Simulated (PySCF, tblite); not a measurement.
# C₆H₁₀FO radical, a radical with neighbours as drawn: infrared bands, interaction energy and EPR parameters, part 3 of 4

tblite 0.8.0 and PySCF 2.14.0. Atoms count from 0, parts from 1. The steps go on from the part before.

### 8 Interaction energy: PBE0/6-311++G**

Job settings and geometry (Å):

```
{"job": {"kind": "inter", "xc": "PBE0", "basis": "6-311++G**", "scf": {"guess": "huckel"}}, "charge": 0, "multiplicity": 2, "parts": [{"atoms": "0-11", "charge": 0, "multiplicity": 2}, {"atoms": "12-17", "charge": 0, "multiplicity": 1}]}
C     -1.748474    -0.577604    -0.458334
C     -0.654416    -0.555946     0.284162
C     -0.003299     0.714528     0.754163
C      1.332356     0.989974     0.113149
C      2.072662     0.175662    -0.612716
F      1.724649    -1.085326    -0.896041
H     -2.249196     0.329265    -0.774408
H     -2.200305    -1.504175    -0.786049
H     -0.168822    -1.477318     0.590013
H      0.143659     0.667603     1.841194
H     -0.660148     1.569542     0.555489
H      3.030880     0.427692    -1.053684
C      2.127187     4.064134     0.276895
O      1.132066     4.651238    -0.454724
H      3.125250     4.064180    -0.153224
H      1.718359     2.003561     0.272760
H      2.033481     4.258254     1.337937
H      1.315571     4.595471    -1.401717
```

With the program's defaults for keys left out, this is: PBE0/6-311++G** interaction energy, counterpoise and uncorrected, gas phase.

Log:

```text
part 1, own basis, geometry of the cluster
final grid: 99880 points
cycle   1  E = -288.9481710754  dE =  2.075e+00  |g| = 3.398e+00  |ddm| = 4.084e+00
cycle   2  E = -269.0497320195  dE =  1.990e+01  |g| = 5.484e+00  |ddm| = 1.212e+03
cycle   3  E = -291.9888826556  dE = -2.294e+01  |g| = 1.626e+00  |ddm| = 1.210e+03
cycle   4  E = -292.4590835380  dE = -4.702e-01  |g| = 1.425e+00  |ddm| = 5.683e+00
cycle   5  E = -293.5402985846  dE = -1.081e+00  |g| = 3.141e-01  |ddm| = 3.413e+00
cycle   6  E = -293.5647700488  dE = -2.447e-02  |g| = 2.112e-01  |ddm| = 7.088e-01
cycle   7  E = -293.5865415283  dE = -2.177e-02  |g| = 2.818e-02  |ddm| = 2.986e-01
cycle   8  E = -293.5871423302  dE = -6.008e-04  |g| = 1.321e-02  |ddm| = 6.144e-02
cycle   9  E = -293.5873220686  dE = -1.797e-04  |g| = 4.807e-03  |ddm| = 3.941e-02
cycle  10  E = -293.5873771498  dE = -5.508e-05  |g| = 2.521e-03  |ddm| = 1.542e-02
cycle  11  E = -293.5874006456  dE = -2.350e-05  |g| = 1.803e-03  |ddm| = 1.070e-02
cycle  12  E = -293.5874093810  dE = -8.735e-06  |g| = 1.155e-03  |ddm| = 6.896e-03
cycle  13  E = -293.5874117703  dE = -2.389e-06  |g| = 4.994e-04  |ddm| = 3.940e-03
cycle  14  E = -293.5874122273  dE = -4.569e-07  |g| = 1.977e-04  |ddm| = 2.262e-03
cycle  15  E = -293.5874122779  dE = -5.062e-08  |g| = 8.600e-05  |ddm| = 7.030e-04
cycle  16  E = -293.5874122869  dE = -8.997e-09  |g| = 4.307e-05  |ddm| = 3.704e-04
cycle  17  E = -293.5874122884  dE = -1.562e-09  |g| = 1.797e-05  |ddm| = 7.800e-05
cycle  18  E = -293.5874122891  dE = -6.696e-10  |g| = 9.863e-06  |ddm| = 4.950e-05
converged SCF energy = -293.5874122891

part 2, own basis, geometry of the cluster
final grid: 43904 points
cycle   1  E = -113.6635185066  dE =  6.949e-01  |g| = 2.724e+00  |ddm| = 2.392e+00
cycle   2  E = -112.8867585914  dE =  7.768e-01  |g| = 2.413e+00  |ddm| = 5.166e+00
cycle   3  E = -115.2775307701  dE = -2.391e+00  |g| = 6.872e-01  |ddm| = 4.881e+00
cycle   4  E = -115.3984037047  dE = -1.209e-01  |g| = 5.188e-01  |ddm| = 1.130e+00
cycle   5  E = -115.4938976510  dE = -9.549e-02  |g| = 1.921e-01  |ddm| = 5.680e-01
cycle   6  E = -115.5001130333  dE = -6.215e-03  |g| = 2.828e-02  |ddm| = 1.159e-01
cycle   7  E = -115.5003686398  dE = -2.556e-04  |g| = 1.876e-02  |ddm| = 5.399e-02
cycle   8  E = -115.5005003786  dE = -1.317e-04  |g| = 6.348e-03  |ddm| = 1.345e-02
cycle   9  E = -115.5005177002  dE = -1.732e-05  |g| = 8.666e-04  |ddm| = 5.985e-03
cycle  10  E = -115.5005180239  dE = -3.236e-07  |g| = 1.059e-04  |ddm| = 8.915e-04
cycle  11  E = -115.5005180271  dE = -3.266e-09  |g| = 7.842e-06  |ddm| = 1.055e-04
cycle  12  E = -115.5005180272  dE = -2.856e-11  |g| = 1.690e-06  |ddm| = 1.414e-05
converged SCF energy = -115.5005180272

part 1, own basis, relaxed alone
final grid: 99880 points
cycle   1  E = -286.0132111466  dE =  5.010e+00  |g| = 3.830e+00  |ddm| = 4.132e+00
cycle   2  E = -248.7456980257  dE =  3.727e+01  |g| = 7.439e+00  |ddm| = 3.282e+03
cycle   3  E = -291.9771810024  dE = -4.323e+01  |g| = 2.146e+00  |ddm| = 3.281e+03
cycle   4  E = -291.5751211399  dE =  4.021e-01  |g| = 1.758e+00  |ddm| = 7.668e+00
cycle   5  E = -293.4903032388  dE = -1.915e+00  |g| = 4.413e-01  |ddm| = 7.042e+00
cycle   6  E = -293.5817411245  dE = -9.144e-02  |g| = 1.457e-01  |ddm| = 1.208e+00
cycle   7  E = -293.5919063743  dE = -1.017e-02  |g| = 5.068e-02  |ddm| = 3.019e-01
cycle   8  E = -293.5932193418  dE = -1.313e-03  |g| = 1.086e-02  |ddm| = 1.001e-01
cycle   9  E = -293.5934058320  dE = -1.865e-04  |g| = 5.574e-03  |ddm| = 3.485e-02
cycle  10  E = -293.5934756695  dE = -6.984e-05  |g| = 3.369e-03  |ddm| = 1.732e-02
cycle  11  E = -293.5935026492  dE = -2.698e-05  |g| = 2.427e-03  |ddm| = 1.068e-02
cycle  12  E = -293.5935197036  dE = -1.705e-05  |g| = 1.379e-03  |ddm| = 1.076e-02
cycle  13  E = -293.5935235199  dE = -3.816e-06  |g| = 6.923e-04  |ddm| = 5.167e-03
cycle  14  E = -293.5935242125  dE = -6.925e-07  |g| = 4.886e-04  |ddm| = 2.455e-03
cycle  15  E = -293.5935244559  dE = -2.434e-07  |g| = 1.822e-04  |ddm| = 1.202e-03
cycle  16  E = -293.5935245099  dE = -5.400e-08  |g| = 1.031e-04  |ddm| = 4.956e-04
cycle  17  E = -293.5935245343  dE = -2.442e-08  |g| = 5.372e-05  |ddm| = 3.769e-04
cycle  18  E = -293.5935245420  dE = -7.695e-09  |g| = 3.009e-05  |ddm| = 2.500e-04
cycle  19  E = -293.5935245441  dE = -2.104e-09  |g| = 1.306e-05  |ddm| = 1.398e-04
cycle  20  E = -293.5935245445  dE = -3.406e-10  |g| = 7.590e-06  |ddm| = 5.976e-05
converged SCF energy = -293.5935245445

part 2, own basis, relaxed alone
final grid: 43904 points
cycle   1  E = -114.6787254882  dE =  1.600e-02  |g| = 2.219e+00  |ddm| = 2.090e+00
cycle   2  E = -114.5075947671  dE =  1.711e-01  |g| = 2.103e+00  |ddm| = 2.282e+00
cycle   3  E = -115.6082000909  dE = -1.101e+00  |g| = 3.320e-01  |ddm| = 1.492e+00
cycle   4  E = -115.6171300707  dE = -8.930e-03  |g| = 2.111e-01  |ddm| = 2.687e-01
cycle   5  E = -115.6259720444  dE = -8.842e-03  |g| = 1.337e-02  |ddm| = 1.297e-01
cycle   6  E = -115.6260009024  dE = -2.886e-05  |g| = 2.091e-03  |ddm| = 8.601e-03
cycle   7  E = -115.6260017812  dE = -8.788e-07  |g| = 2.268e-04  |ddm| = 1.937e-03
cycle   8  E = -115.6260017938  dE = -1.251e-08  |g| = 4.210e-05  |ddm| = 2.467e-04
cycle   9  E = -115.6260017942  dE = -4.473e-10  |g| = 6.576e-06  |ddm| = 5.139e-05
converged SCF energy = -115.6260017942

cluster
final grid: 143784 points
cycle   1  E = -403.3638636135  dE =  2.624e+00  |g| = 3.618e+00  |ddm| = 5.506e+00
cycle   2  E = -369.2236879497  dE =  3.414e+01  |g| = 6.367e+00  |ddm| = 4.992e+02
cycle   3  E = -392.8211325815  dE = -2.360e+01  |g| = 3.165e+00  |ddm| = 4.923e+02
cycle   4  E = -398.7073787466  dE = -5.886e+00  |g| = 3.473e+00  |ddm| = 1.919e+01
cycle   5  E = -408.5773280322  dE = -9.870e+00  |g| = 9.104e-01  |ddm| = 7.613e+00
cycle   6  E = -408.6234121074  dE = -4.608e-02  |g| = 7.246e-01  |ddm| = 3.025e+00
cycle   7  E = -409.1917426437  dE = -5.683e-01  |g| = 2.850e-01  |ddm| = 2.665e+00
cycle   8  E = -409.2305984763  dE = -3.886e-02  |g| = 1.338e-01  |ddm| = 1.540e+00
cycle   9  E = -409.2369789806  dE = -6.381e-03  |g| = 6.324e-02  |ddm| = 2.860e-01
cycle  10  E = -409.2386608141  dE = -1.682e-03  |g| = 2.512e-02  |ddm| = 2.060e-01
cycle  11  E = -409.2389327784  dE = -2.720e-04  |g| = 1.280e-02  |ddm| = 8.056e-02
cycle  12  E = -409.2390209482  dE = -8.817e-05  |g| = 5.223e-03  |ddm| = 3.891e-02
cycle  13  E = -409.2390400731  dE = -1.912e-05  |g| = 2.253e-03  |ddm| = 2.133e-02
cycle  14  E = -409.2390428636  dE = -2.791e-06  |g| = 8.923e-04  |ddm| = 8.818e-03
cycle  15  E = -409.2390432771  dE = -4.135e-07  |g| = 4.391e-04  |ddm| = 2.989e-03
cycle  16  E = -409.2390434444  dE = -1.673e-07  |g| = 2.153e-04  |ddm| = 8.581e-04
cycle  17  E = -409.2390435370  dE = -9.255e-08  |g| = 9.041e-05  |ddm| = 7.335e-04
cycle  18  E = -409.2390435663  dE = -2.936e-08  |g| = 6.000e-05  |ddm| = 4.320e-04
cycle  19  E = -409.2390435759  dE = -9.614e-09  |g| = 3.444e-05  |ddm| = 2.353e-04
cycle  20  E = -409.2390435800  dE = -4.040e-09  |g| = 1.923e-05  |ddm| = 1.992e-04
cycle  21  E = -409.2390435803  dE = -3.306e-10  |g| = 1.744e-05  |ddm| = 7.124e-05
converged SCF energy = -409.2390435803

part 1 in the basis of the cluster
final grid: 143784 points
cycle   1  E = -293.5878687401  dE = -4.510e-04  |g| = 1.350e-03  |ddm| = 1.295e+00
cycle   2  E = -293.5878697452  dE = -1.005e-06  |g| = 6.258e-04  |ddm| = 6.661e-02
cycle   3  E = -293.5878697533  dE = -8.150e-09  |g| = 6.245e-04  |ddm| = 4.668e-03
cycle   4  E = -293.5878699424  dE = -1.890e-07  |g| = 1.396e-04  |ddm| = 1.217e-03
cycle   5  E = -293.5878699531  dE = -1.076e-08  |g| = 2.940e-05  |ddm| = 2.974e-04
cycle   6  E = -293.5878699551  dE = -2.036e-09  |g| = 2.066e-05  |ddm| = 9.374e-05
cycle   7  E = -293.5878699564  dE = -1.253e-09  |g| = 1.455e-05  |ddm| = 8.424e-05
cycle   8  E = -293.5878699570  dE = -5.577e-10  |g| = 5.057e-06  |ddm| = 6.562e-05
converged SCF energy = -293.5878699570

part 2 in the basis of the cluster
final grid: 143784 points
cycle   1  E = -115.5008493785  dE = -3.546e-04  |g| = 1.897e-03  |ddm| = 2.120e+00
cycle   2  E = -115.5008506741  dE = -1.296e-06  |g| = 1.468e-03  |ddm| = 1.507e-01
cycle   3  E = -115.5008509820  dE = -3.079e-07  |g| = 8.257e-04  |ddm| = 1.145e-02
cycle   4  E = -115.5008511243  dE = -1.423e-07  |g| = 1.382e-04  |ddm| = 4.419e-03
cycle   5  E = -115.5008511261  dE = -1.825e-09  |g| = 1.145e-04  |ddm| = 5.049e-04
cycle   6  E = -115.5008511304  dE = -4.325e-09  |g| = 7.565e-06  |ddm| = 1.990e-04
cycle   7  E = -115.5008511304  dE = -2.112e-11  |g| = 1.703e-06  |ddm| = 4.035e-05
converged SCF energy = -115.5008511304

Interaction energy (kcal/mol)
  counterpoise      -94.329
  uncorrected       -94.836
  dispersion part     0.000
  deformation        82.578
  binding           -11.751

Decomposition of the uncorrected value (kcal/mol)
  electrostatic     -68.832
  Pauli             186.125
  orbital          -212.129
  dispersion          0.000

Charge of each part in the cluster: -0.013 0.013
```

It took 5.7 min on 1 thread of Intel Xeon at 2.70GHz, shared host; peak memory 0.97 GiB.

Counterpoise interaction energy: -94.33 kcal/mol.

At this geometry H15 has moved to C3 of another part (1.10 Å), so this energy is mostly that of cutting a chemical bond between strained fragments, not an intermolecular interaction.

### 9 Interaction energy: M06-2X/6-31G*

Same as in step 8 but for these lines:

```diff
@@ -1,2 +1,2 @@
-{"job": {"kind": "inter", "xc": "PBE0", "basis": "6-311++G**", "scf": {"guess": "huckel"}}, "charge": 0, "multiplicity": 2, "parts": [{"atoms": "0-11", "charge": 0, "multiplicity": 2}, {"atoms": "12-17", "charge": 0, "multiplicity": 1}]}
+{"job": {"kind": "inter", "xc": "M06-2X", "basis": "6-31G*", "scf": {"guess": "random", "max_cycle": 76}}, "charge": 0, "multiplicity": 2, "parts": [{"atoms": "0-11", "charge": 0, "multiplicity": 2}, {"atoms": "12-17", "charge": 0, "multiplicity": 1}]}
 C     -1.748474    -0.577604    -0.458334
```

Method: M06-2X/6-31G* interaction energy, counterpoise and uncorrected, gas phase.

Log:

```text
part 1, own basis, geometry of the cluster
start from random orthonormal orbitals
final grid: 99880 points
cycle   1  E = -275.8025018411  dE = -1.873e+02  |g| = 4.918e+00  |ddm| = 1.921e+02
cycle   2  E = -253.3544258229  dE =  2.245e+01  |g| = 4.503e+00  |ddm| = 4.412e+01
cycle   3  E = -268.3602289174  dE = -1.501e+01  |g| = 5.328e+00  |ddm| = 4.328e+01
cycle   4  E = -288.5371799846  dE = -2.018e+01  |g| = 2.886e+00  |ddm| = 1.406e+01
cycle   5  E = -290.6916698341  dE = -2.154e+00  |g| = 2.185e+00  |ddm| = 1.676e+00
cycle   6  E = -292.8450016547  dE = -2.153e+00  |g| = 1.292e+00  |ddm| = 1.959e+00
cycle   7  E = -293.4804216687  dE = -6.354e-01  |g| = 5.872e-01  |ddm| = 1.205e+00
cycle   8  E = -293.6427936250  dE = -1.624e-01  |g| = 3.321e-01  |ddm| = 6.039e-01
cycle   9  E = -293.6938293216  dE = -5.104e-02  |g| = 1.165e-01  |ddm| = 3.597e-01
cycle  10  E = -293.7008800606  dE = -7.051e-03  |g| = 3.239e-02  |ddm| = 1.274e-01
cycle  11  E = -293.7013542329  dE = -4.742e-04  |g| = 1.313e-02  |ddm| = 3.384e-02
cycle  12  E = -293.7014817346  dE = -1.275e-04  |g| = 5.072e-03  |ddm| = 1.550e-02
cycle  13  E = -293.7015315410  dE = -4.981e-05  |g| = 2.664e-03  |ddm| = 1.079e-02
cycle  14  E = -293.7015630094  dE = -3.147e-05  |g| = 1.531e-03  |ddm| = 1.089e-02
cycle  15  E = -293.7015718727  dE = -8.863e-06  |g| = 8.012e-04  |ddm| = 5.643e-03
cycle  16  E = -293.7015751374  dE = -3.265e-06  |g| = 3.249e-04  |ddm| = 4.133e-03
cycle  17  E = -293.7015756561  dE = -5.187e-07  |g| = 2.064e-04  |ddm| = 1.559e-03
cycle  18  E = -293.7015758022  dE = -1.461e-07  |g| = 1.136e-04  |ddm| = 7.678e-04
cycle  19  E = -293.7015758444  dE = -4.218e-08  |g| = 6.526e-05  |ddm| = 3.827e-04
cycle  20  E = -293.7015758619  dE = -1.753e-08  |g| = 3.313e-05  |ddm| = 2.911e-04
cycle  21  E = -293.7015758655  dE = -3.548e-09  |g| = 1.943e-05  |ddm| = 1.275e-04
cycle  22  E = -293.7015758663  dE = -8.603e-10  |g| = 7.991e-06  |ddm| = 7.866e-05
converged SCF energy = -293.7015758663

part 2, own basis, geometry of the cluster
start from random orthonormal orbitals
final grid: 43904 points
cycle   1  E = -106.4318619907  dE = -6.213e+01  |g| = 4.857e+00  |ddm| = 2.250e+01
cycle   2  E = -99.8616536150  dE =  6.570e+00  |g| = 4.541e+00  |ddm| = 3.505e+01
cycle   3  E = -112.2755153677  dE = -1.241e+01  |g| = 3.000e+00  |ddm| = 3.445e+01
cycle   4  E = -115.1012553183  dE = -2.826e+00  |g| = 1.176e+00  |ddm| = 4.531e+00
cycle   5  E = -115.4147262328  dE = -3.135e-01  |g| = 6.422e-01  |ddm| = 1.329e+00
cycle   6  E = -115.4793355804  dE = -6.461e-02  |g| = 3.248e-01  |ddm| = 7.073e-01
cycle   7  E = -115.5187697100  dE = -3.943e-02  |g| = 1.010e-01  |ddm| = 3.598e-01
cycle   8  E = -115.5213492731  dE = -2.580e-03  |g| = 1.785e-02  |ddm| = 1.069e-01
cycle   9  E = -115.5214590732  dE = -1.098e-04  |g| = 2.031e-03  |ddm| = 1.842e-02
cycle  10  E = -115.5214604092  dE = -1.336e-06  |g| = 2.168e-03  |ddm| = 4.365e-03
cycle  11  E = -115.5214615916  dE = -1.182e-06  |g| = 1.190e-04  |ddm| = 1.916e-03
cycle  12  E = -115.5214615984  dE = -6.809e-09  |g| = 3.049e-05  |ddm| = 1.964e-04
cycle  13  E = -115.5214615988  dE = -4.182e-10  |g| = 5.962e-06  |ddm| = 4.944e-05
converged SCF energy = -115.5214615988

part 1, own basis, relaxed alone
start from random orthonormal orbitals
final grid: 99880 points
cycle   1  E = -276.3844778510  dE = -1.876e+02  |g| = 4.846e+00  |ddm| = 2.017e+02
cycle   2  E = -250.7208538994  dE =  2.566e+01  |g| = 4.464e+00  |ddm| = 5.292e+01
cycle   3  E = -252.1362802349  dE = -1.415e+00  |g| = 6.728e+00  |ddm| = 5.623e+01
cycle   4  E = -278.7595406165  dE = -2.662e+01  |g| = 4.239e+00  |ddm| = 1.375e+01
cycle   5  E = -289.5119260762  dE = -1.075e+01  |g| = 2.635e+00  |ddm| = 2.390e+01
cycle   6  E = -291.2029011570  dE = -1.691e+00  |g| = 1.927e+00  |ddm| = 1.515e+00
cycle   7  E = -293.0567304889  dE = -1.854e+00  |g| = 1.190e+00  |ddm| = 1.981e+00
cycle   8  E = -293.6435596757  dE = -5.868e-01  |g| = 2.743e-01  |ddm| = 1.119e+00
cycle   9  E = -293.6868629521  dE = -4.330e-02  |g| = 1.684e-01  |ddm| = 3.626e-01
cycle  10  E = -293.7016652735  dE = -1.480e-02  |g| = 6.309e-02  |ddm| = 1.726e-01
cycle  11  E = -293.7042011587  dE = -2.536e-03  |g| = 2.497e-02  |ddm| = 8.544e-02
cycle  12  E = -293.7046712357  dE = -4.701e-04  |g| = 7.436e-03  |ddm| = 3.301e-02
cycle  13  E = -293.7047994801  dE = -1.282e-04  |g| = 3.813e-03  |ddm| = 1.868e-02
cycle  14  E = -293.7048499377  dE = -5.046e-05  |g| = 1.929e-03  |ddm| = 1.331e-02
cycle  15  E = -293.7048616519  dE = -1.171e-05  |g| = 9.406e-04  |ddm| = 6.674e-03
cycle  16  E = -293.7048647792  dE = -3.127e-06  |g| = 4.040e-04  |ddm| = 3.427e-03
cycle  17  E = -293.7048654581  dE = -6.789e-07  |g| = 1.677e-04  |ddm| = 1.761e-03
cycle  18  E = -293.7048655577  dE = -9.963e-08  |g| = 1.297e-04  |ddm| = 6.995e-04
cycle  19  E = -293.7048655770  dE = -1.925e-08  |g| = 5.347e-05  |ddm| = 2.256e-04
cycle  20  E = -293.7048655851  dE = -8.136e-09  |g| = 2.236e-05  |ddm| = 1.828e-04
cycle  21  E = -293.7048655868  dE = -1.653e-09  |g| = 1.595e-05  |ddm| = 7.073e-05
cycle  22  E = -293.7048655874  dE = -6.627e-10  |g| = 7.993e-06  |ddm| = 4.730e-05
converged SCF energy = -293.7048655874

part 2, own basis, relaxed alone
start from random orthonormal orbitals
final grid: 43904 points
cycle   1  E = -107.6060750752  dE = -6.371e+01  |g| = 4.823e+00  |ddm| = 4.550e+01
cycle   2  E = -100.5424918310  dE =  7.064e+00  |g| = 4.474e+00  |ddm| = 4.135e+01
cycle   3  E = -114.2087013816  dE = -1.367e+01  |g| = 2.528e+00  |ddm| = 4.069e+01
cycle   4  E = -115.3342975048  dE = -1.126e+00  |g| = 1.125e+00  |ddm| = 1.374e+00
cycle   5  E = -115.5456614543  dE = -2.114e-01  |g| = 7.366e-01  |ddm| = 7.770e-01
cycle   6  E = -115.6492672623  dE = -1.036e-01  |g| = 1.285e-01  |ddm| = 4.435e-01
cycle   7  E = -115.6532935837  dE = -4.026e-03  |g| = 1.218e-02  |ddm| = 1.593e-01
cycle   8  E = -115.6533324082  dE = -3.882e-05  |g| = 4.333e-03  |ddm| = 1.981e-02
cycle   9  E = -115.6533360653  dE = -3.657e-06  |g| = 8.425e-04  |ddm| = 2.802e-03
cycle  10  E = -115.6533362234  dE = -1.581e-07  |g| = 9.165e-05  |ddm| = 7.670e-04
cycle  11  E = -115.6533362267  dE = -3.247e-09  |g| = 1.220e-05  |ddm| = 1.728e-04
cycle  12  E = -115.6533362267  dE = -5.775e-11  |g| = 1.313e-06  |ddm| = 2.525e-05
converged SCF energy = -115.6533362267

cluster
start from random orthonormal orbitals
final grid: 143784 points
cycle   1  E = -373.0699207928  dE = -2.425e+02  |g| = 6.239e+00  |ddm| = 1.940e+02
cycle   2  E = -272.3043128776  dE =  1.008e+02  |g| = 8.701e+00  |ddm| = 6.662e+01
cycle   3  E = -372.9614191666  dE = -1.007e+02  |g| = 4.007e+00  |ddm| = 7.424e+01
cycle   4  E = -309.3639341220  dE =  6.360e+01  |g| = 8.284e+00  |ddm| = 3.815e+01
cycle   5  E = -360.5859783033  dE = -5.122e+01  |g| = 5.918e+00  |ddm| = 1.249e+01
cycle   6  E = -384.1466792026  dE = -2.356e+01  |g| = 4.828e+00  |ddm| = 8.381e+00
cycle   7  E = -379.4277144785  dE =  4.719e+00  |g| = 4.232e+00  |ddm| = 9.817e+00
cycle   8  E = -405.6044139211  dE = -2.618e+01  |g| = 2.061e+00  |ddm| = 1.740e+01
cycle   9  E = -406.8290344935  dE = -1.225e+00  |g| = 1.538e+00  |ddm| = 1.937e+00
cycle  10  E = -408.8216045070  dE = -1.993e+00  |g| = 7.526e-01  |ddm| = 1.851e+00
cycle  11  E = -409.3041307589  dE = -4.825e-01  |g| = 3.501e-01  |ddm| = 1.517e+00
cycle  12  E = -409.3662421643  dE = -6.211e-02  |g| = 1.455e-01  |ddm| = 5.378e-01
cycle  13  E = -409.3774315273  dE = -1.119e-02  |g| = 5.113e-02  |ddm| = 1.754e-01
cycle  14  E = -409.3789630002  dE = -1.531e-03  |g| = 2.092e-02  |ddm| = 6.508e-02
cycle  15  E = -409.3792459295  dE = -2.829e-04  |g| = 9.484e-03  |ddm| = 3.624e-02
cycle  16  E = -409.3792986626  dE = -5.273e-05  |g| = 2.986e-03  |ddm| = 1.158e-02
cycle  17  E = -409.3793059737  dE = -7.311e-06  |g| = 1.345e-03  |ddm| = 4.774e-03
cycle  18  E = -409.3793073598  dE = -1.386e-06  |g| = 8.540e-04  |ddm| = 1.903e-03
cycle  19  E = -409.3793082515  dE = -8.916e-07  |g| = 2.592e-04  |ddm| = 1.675e-03
cycle  20  E = -409.3793083669  dE = -1.154e-07  |g| = 1.289e-04  |ddm| = 6.011e-04
cycle  21  E = -409.3793083943  dE = -2.740e-08  |g| = 5.700e-05  |ddm| = 2.650e-04
cycle  22  E = -409.3793084033  dE = -9.062e-09  |g| = 3.259e-05  |ddm| = 1.843e-04
cycle  23  E = -409.3793084052  dE = -1.857e-09  |g| = 1.695e-05  |ddm| = 7.295e-05
cycle  24  E = -409.3793084058  dE = -6.388e-10  |g| = 7.055e-06  |ddm| = 4.759e-05
converged SCF energy = -409.3793084058

part 1 in the basis of the cluster
final grid: 143784 points
cycle   1  E = -293.7024971315  dE = -9.169e-04  |g| = 4.541e-03  |ddm| = 1.678e-01
cycle   2  E = -293.7025316558  dE = -3.452e-05  |g| = 1.633e-03  |ddm| = 2.591e-02
cycle   3  E = -293.7025344470  dE = -2.791e-06  |g| = 1.181e-03  |ddm| = 6.794e-03
cycle   4  E = -293.7025353002  dE = -8.532e-07  |g| = 4.618e-04  |ddm| = 2.376e-03
cycle   5  E = -293.7025354328  dE = -1.326e-07  |g| = 1.050e-04  |ddm| = 6.458e-04
cycle   6  E = -293.7025354535  dE = -2.065e-08  |g| = 4.244e-05  |ddm| = 2.907e-04
cycle   7  E = -293.7025354591  dE = -5.557e-09  |g| = 2.847e-05  |ddm| = 1.234e-04
cycle   8  E = -293.7025354616  dE = -2.541e-09  |g| = 1.359e-05  |ddm| = 1.055e-04
cycle   9  E = -293.7025354620  dE = -4.179e-10  |g| = 6.096e-06  |ddm| = 4.066e-05
converged SCF energy = -293.7025354620

part 2 in the basis of the cluster
final grid: 143784 points
cycle   1  E = -115.5237285938  dE = -2.313e-03  |g| = 9.902e-03  |ddm| = 2.666e-01
cycle   2  E = -115.5237936439  dE = -6.505e-05  |g| = 2.744e-03  |ddm| = 2.909e-02
cycle   3  E = -115.5237960205  dE = -2.377e-06  |g| = 2.755e-03  |ddm| = 8.031e-03
cycle   4  E = -115.5237978635  dE = -1.843e-06  |g| = 4.441e-04  |ddm| = 2.736e-03
cycle   5  E = -115.5237979373  dE = -7.380e-08  |g| = 1.591e-04  |ddm| = 8.141e-04
cycle   6  E = -115.5237979471  dE = -9.814e-09  |g| = 6.208e-05  |ddm| = 1.955e-04
cycle   7  E = -115.5237979479  dE = -8.176e-10  |g| = 4.889e-06  |ddm| = 4.832e-05
converged SCF energy = -115.5237979479

Interaction energy (kcal/mol)
  counterpoise      -95.993
  uncorrected       -98.088
  dispersion part     0.000
  deformation        84.817
  binding           -11.176

Decomposition of the uncorrected value (kcal/mol)
  electrostatic     -72.090
  Pauli             179.633
  orbital          -205.630
  dispersion          0.000

Charge of each part in the cluster: -0.012 0.012
```

It took 3.3 min on 1 thread of Intel Xeon at 2.70GHz, shared host; peak memory 0.93 GiB.

Despite a poor start guess, the SCF converged in each of its 7 runs, the longest in 24 cycles.

The parts alone are integrated on their own grids, so at these settings the uncorrected value doesn't follow from the printed totals.

In short: -95.99 kcal/mol with counterpoise, basis-set superposition error 2.09.

At this geometry H15 has moved to C3 of another part (1.10 Å), so this energy is mostly that of cutting a chemical bond between strained fragments, not an intermolecular interaction.

### 10 Side by side

Energies in kcal/mol, with wall time:

| run | counterpoise | BSSE | electrostatic | Pauli | orbital | dispersion | time |
| --- | --- | --- | --- | --- | --- | --- | --- |
| PBE0-D3(BJ)/def2-SVPD | -95.41 | 1.71 | -70.98 | 184.0 | -208.9 | -1.24 | 3.6 min |
| PBE0/6-311++G** | -94.33 | 0.51 | -68.83 | 186.1 | -212.1 | – | 5.7 min |
| M06-2X/6-31G* | -95.99 | 2.09 | -72.09 | 179.6 | -205.6 | – | 3.3 min |

[end of part 3 of 4]
